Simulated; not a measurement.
CH6BNOS, SMILES OBNCS, vertical energies of changing the electron count

Computed with the program's Python interface.

The cells in order, each with its output:

In [1]:
```python
import dft as az
```

In [2]:
```python
def total_energy(molecule, charge=0, unpaired=0):
    calc = (
        molecule.calculation()
        .basis(gaussian="6-31G*")  # the orbital basis, by name
        .functional("B3LYP", dispersion="d4")
    )
    if charge:
        calc = calc.charge(charge)
    if unpaired:
        calc = calc.spin("collinear", total=unpaired)
    return calc.run().report["free_energy_ev"]
```

In [3]:
```python
geometry_ang = [
    ("O", [-1.8351, 0.4529, 1.4227]),
    ("B", [-0.4404, 0.4284, 1.2281]),
    ("N", [0.1474, -0.72, 0.4195]),
    ("C", [1.0028, -0.2091, -0.727]),
    ("S", [-0.2051, 0.2618, -2.0809]),
    ("H", [-2.2079, 1.0447, 0.6389]),
    ("H", [0.2814, 1.2642, 1.713]),
    ("H", [0.8975, -1.1761, 1.0672]),
    ("H", [1.5917, 0.6534, -0.4098]),
    ("H", [1.5838, -1.0287, -1.0902]),
    ("H", [-0.7506, -1.0284, -2.161]),
]
mol = az.Crystal.molecule()
for symbol, xyz in geometry_ang:
    mol = mol.atom(symbol, xyz)
```

In [4]:
```python
# delta-SCF style differences, no relaxation
parent = total_energy(mol, 0, 0)
cation = total_energy(mol, 1, 1)
print(f"E(N)   = {parent:.5f} eV")
print(f"E(N-1) = {cation:.5f} eV  (1 unpaired)")
print(f"vertical ionisation energy {cation - parent:.3f} eV")
```
```text
E(N)   = -16183.94887 eV
E(N-1) = -16175.10200 eV  (1 unpaired)
vertical ionisation energy 8.847 eV
```

At this unrelaxed geometry removing an electron costs 8.85 eV.

What to keep in mind:
- Total energies depend on the basis set; only differences at equal settings carry meaning.
- The geometry is a force-field or estimated start, not a minimum of this method, and the basis set is short of its limit. All parts are taken at fixed geometry, without zero-point energy. At an unrelaxed start these energies can be a whole eV from those at the minimum, and a small affinity can change sign.
- b3lyp holds the VWN-RPA fit, as in Gaussian; the form of ORCA and Turbomole is b3lyp5.
- Timing: 12 s on 1 thread of Arm Neoverse V1 (shared host), peak memory 0.3 GiB.
